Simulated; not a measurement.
**CH7FGeSi: geometry optimisation from a Python script**

What geometry does CH7FGeSi take? The task is a geometry optimisation, for CH7FGeSi. SMILES: C[SiH2][GeH2][F].

Program: an electronic-structure code, driven from Python. Level of theory: B3LYP+D3(BJ)/def2-SVP. These are calculated values, not measurements.

### Step 1. Starting point

Bond lengths: C1–Si2 1.807 Å, Si2–Ge3 2.291 Å, Ge3–F4 1.738 Å, C1–H5 1.141 Å, C1–H6 1.124 Å, C1–H7 1.135 Å, Si2–H8 1.430 Å, Si2–H9 1.515 Å, Ge3–H10 1.580 Å, Ge3–H11 1.572 Å. Angles (14 of 18 angles, heavy atoms first): C1–Si2–Ge3 108.0°, Si2–Ge3–F4 113.3°, C1–Si2–H8 110.7°, C1–Si2–H9 109.1°, Ge3–Si2–H8 108.2°, Ge3–Si2–H9 110.1°, Si2–C1–H5 112.2°, Si2–C1–H6 114.0°, Si2–C1–H7 110.7°, Si2–Ge3–H10 109.3°, Si2–Ge3–H11 109.1°, F4–Ge3–H10 108.2°, F4–Ge3–H11 109.7°, H8–Si2–H9 110.8°.

The script holds or builds the structure itself.

### Step 2. The code

File run_opt.py:

```python
"""Minimum-energy structure of CH7FGeSi."""

import dft as az
import numpy as np


def main() -> None:
    molecule = (
        az.Crystal.molecule()
        .atom("C", [-1.1583, 1.1484, -0.0816])
        .atom("Si", [-0.5365, -0.4067, 0.5966])
        .atom("Ge", [1.5075, -0.8233, -0.351])
        .atom("F", [1.4519, -0.9409, -2.0845])
        .atom("H", [-1.3035, 1.099, -1.2126])
        .atom("H", [-0.5127, 2.0391, 0.15])
        .atom("H", [-2.1746, 1.4005, 0.3568])
        .atom("H", [-1.4121, -1.4879, 0.2643])
        .atom("H", [-0.3948, -0.2719, 2.0992])
        .atom("H", [2.5064, 0.3398, 0.0325])
        .atom("H", [2.0921, -2.1531, 0.2508])
    )

    calculation = (
        molecule.calculation()
        .basis(gaussian="def2-SVP")
        .functional("b3lyp", dispersion="d3bj")
    )
    symbols = [site.symbol for site in molecule.cartesian_sites]
    start = np.array([site.position_ang for site in molecule.cartesian_sites], dtype=float)
    def progress(event):
        if event["event"] == "relax_step":
            row = event["data"]
            print(f"step {row['step']:3d}  E = {row['lagrangian_ev']:.6f} eV  max force {row['allowed_force_max_ev_ang']:.4f} eV/A")


    summary = calculation.relax(force_tolerance=0.01, max_steps=100).session().plan().execute(on_event=progress).report
    end = np.array(summary["positions_ang"])

    for key in ("converged", "free_energy_ev", "reference_energy_ev", "n_frozen", "n_occupied", "n_virtual"):
        print(f"{key:22s} {summary[key]}")

    print("bond        before    after (A)")
    for i, j in [(0, 1), (0, 4), (0, 5), (0, 6), (1, 2), (1, 7), (1, 8), (2, 3), (2, 9), (2, 10)]:
        d0, d1 = (np.linalg.norm(xyz[i] - xyz[j]) for xyz in (start, end))
        print(f"{symbols[i]}{i}-{symbols[j]}{j}".ljust(10), f"{d0:8.4f} {d1:8.4f}")
    for i, j, k in [(1, 0, 4), (1, 0, 5), (1, 0, 6), (4, 0, 5), (4, 0, 6), (5, 0, 6), (0, 1, 2), (0, 1, 7)]:
        u, v = end[i] - end[j], end[k] - end[j]
        print(f"angle {symbols[i]}{i}-{symbols[j]}{j}-{symbols[k]}{k}: {np.degrees(np.arccos(np.clip(u @ v / np.linalg.norm(u) / np.linalg.norm(v), -1, 1))):.2f} deg")

    charges = summary["charge_distribution"]
    print("dipole moment", round(4.803205 * float(np.linalg.norm(charges["dipole_moment_e_ang"])), 3), "D")
    print("Mulliken:", [(s, round(q, 3)) for s, q in zip(symbols, charges["mulliken_charges_e"])])


if __name__ == "__main__":
    main()
```

### Step 3. The input behind the calls

The package turns the script's settings into the engine's input:

```yaml
crystal:
  periodic: [false, false, false]
  atoms:
    - { symbol: C, position_ang: [-1.1583, 1.1484, -0.0816] }
    - { symbol: Si, position_ang: [-0.5365, -0.4067, 0.5966] }
    - { symbol: Ge, position_ang: [1.5075, -0.8233, -0.351] }
    - { symbol: F, position_ang: [1.4519, -0.9409, -2.0845] }
    - { symbol: H, position_ang: [-1.3035, 1.099, -1.2126] }
    - { symbol: H, position_ang: [-0.5127, 2.0391, 0.15] }
    - { symbol: H, position_ang: [-2.1746, 1.4005, 0.3568] }
    - { symbol: H, position_ang: [-1.4121, -1.4879, 0.2643] }
    - { symbol: H, position_ang: [-0.3948, -0.2719, 2.0992] }
    - { symbol: H, position_ang: [2.5064, 0.3398, 0.0325] }
    - { symbol: H, position_ang: [2.0921, -2.1531, 0.2508] }
basis:
  gaussian:
    orbitals: def2-SVP
hamiltonian:
  xc: b3lyp
  dispersion: d3bj
relax:
  f_tol: 0.01
  max_steps: 100
```

### Step 4. Launch

The run is started by

```sh
> python run_opt.py
```

Log:

```text
step   1  E = -68254.384924 eV  max force 2.2930 eV/A
step   2  E = -68254.653562 eV  max force 0.9794 eV/A
step   3  E = -68254.692878 eV  max force 0.3508 eV/A
step   4  E = -68254.694235 eV  max force 0.4304 eV/A
step   5  E = -68254.712225 eV  max force 0.0684 eV/A
step   6  E = -68254.714948 eV  max force 0.0620 eV/A
step   7  E = -68254.716355 eV  max force 0.0483 eV/A
step   8  E = -68254.716800 eV  max force 0.0480 eV/A
step   9  E = -68254.717984 eV  max force 0.0158 eV/A
step  10  E = -68254.718534 eV  max force 0.0050 eV/A
step  11  E = -68254.718752 eV  max force 0.1269 eV/A
step  12  E = -68254.719223 eV  max force 0.0432 eV/A
step  13  E = -68254.719252 eV  max force 0.0178 eV/A
step  14  E = -68254.719251 eV  max force 0.0217 eV/A
step  15  E = -68254.719365 eV  max force 0.0071 eV/A
step  16  E = -68254.719430 eV  max force 0.0080 eV/A
step  17  E = -68254.719466 eV  max force 0.0135 eV/A
step  18  E = -68254.719480 eV  max force 0.0085 eV/A
converged              True
free_energy_ev         -68254.71975623729
reference_energy_ev    -68254.31971964511
n_frozen               0
n_occupied             [34, 34]
n_virtual              [79, 79]
bond        before    after (A)
C0-Si1       1.8069   1.8859
C0-H4        1.1414   1.1012
C0-H5        1.1242   1.1012
C0-H6        1.1352   1.1011
Si1-Ge2      2.2912   2.3950
Si1-H7       1.4304   1.4926
Si1-H8       1.5153   1.4941
Ge2-F3       1.7384   1.7672
Ge2-H9       1.5804   1.5473
Ge2-H10      1.5724   1.5455
angle Si1-C0-H4: 109.37 deg
angle Si1-C0-H5: 110.82 deg
angle Si1-C0-H6: 111.35 deg
angle H4-C0-H5: 108.06 deg
angle H4-C0-H6: 108.76 deg
angle H5-C0-H6: 108.40 deg
angle C0-Si1-Ge2: 107.48 deg
angle C0-Si1-H7: 111.19 deg
dipole moment 2.079 D
Mulliken: [('C', -0.253), ('Si', 0.295), ('Ge', 0.538), ('F', -0.404), ('H', 0.067), ('H', 0.054), ('H', 0.056), ('H', -0.077), ('H', -0.086), ('H', -0.099), ('H', -0.091)]
```

Run time: 90 s. Hardware: 1 thread of Arm Neoverse V2, shared host; peak memory 0.34 GiB.

Lines on the test bed's own set-up are left out of the output.

### Step 5. What the engine kept of the run

The report of the run holds:

```csv
item,value
SCF cycles in all,123
orbitals,113
total energy (eV),-68254.71976
```

### Step 6. The relaxation, step by step

Step by step:

```csv
step,E - E(step 1) (eV),largest force component (eV/Å)
1,0.0000,2.2930
2,-0.2686,0.9794
3,-0.3080,0.3508
4,-0.3093,0.4304
5,-0.3273,0.0684
6,-0.3300,0.0620
7,-0.3314,0.0483
8,-0.3319,0.0480
9,-0.3331,0.0158
10,-0.3336,0.0050
11,-0.3338,0.1269
12,-0.3343,0.0432
13,-0.3343,0.0178
14,-0.3343,0.0217
15,-0.3344,0.0071
16,-0.3345,0.0080
17,-0.3345,0.0135
18,-0.3346,0.0085
```

Step 1 is the start. Step 14 was tried and not accepted.

Before: Bond lengths: C1–Si2 1.807 Å, Si2–Ge3 2.291 Å, Ge3–F4 1.738 Å, C1–H5 1.141 Å, C1–H6 1.124 Å, C1–H7 1.135 Å, Si2–H8 1.430 Å, Si2–H9 1.515 Å, Ge3–H10 1.580 Å, Ge3–H11 1.572 Å. Angles (14 of 18 angles, heavy atoms first): C1–Si2–Ge3 108.0°, Si2–Ge3–F4 113.3°, C1–Si2–H8 110.7°, C1–Si2–H9 109.1°, Ge3–Si2–H8 108.2°, Ge3–Si2–H9 110.1°, Si2–C1–H5 112.2°, Si2–C1–H6 114.0°, Si2–C1–H7 110.7°, Si2–Ge3–H10 109.3°, Si2–Ge3–H11 109.1°, F4–Ge3–H10 108.2°, F4–Ge3–H11 109.7°, H8–Si2–H9 110.8°.

After: Bond lengths: C1–Si2 1.886 Å, Si2–Ge3 2.395 Å, Ge3–F4 1.767 Å, C1–H5 1.101 Å, C1–H6 1.101 Å, C1–H7 1.101 Å, Si2–H8 1.493 Å, Si2–H9 1.494 Å, Ge3–H10 1.547 Å, Ge3–H11 1.545 Å. Angles (14 of 18 angles, heavy atoms first): C1–Si2–Ge3 107.5°, Si2–Ge3–F4 103.5°, C1–Si2–H8 111.2°, C1–Si2–H9 112.0°, Ge3–Si2–H8 108.3°, Ge3–Si2–H9 109.3°, Si2–C1–H5 109.4°, Si2–C1–H6 110.8°, Si2–C1–H7 111.3°, Si2–Ge3–H10 114.7°, Si2–Ge3–H11 116.8°, F4–Ge3–H10 105.2°, F4–Ge3–H11 105.7°, H8–Si2–H9 108.4°.

### Step 7. What came out

| quantity | value |
| --- | --- |
| total energy | -68254.7198 eV |
| dipole moment | 2.08 D |
| moves of the relaxation | 16 |
| energy gained | 0.335 eV |
| last largest force component | 0.0085 eV/Å |

**Reading.** The relaxation took 16 moves; the largest shift is 0.355 Å, of atom 11 (H). Reading the output:
- The end point is the stationary point reached from this start; no frequency run checks that it is a minimum, and the basis set is modest.
- Total less reference energy is the dispersion correction.
- b3lyp holds the VWN-RPA fit, as in Gaussian; the form of ORCA and Turbomole is b3lyp5.
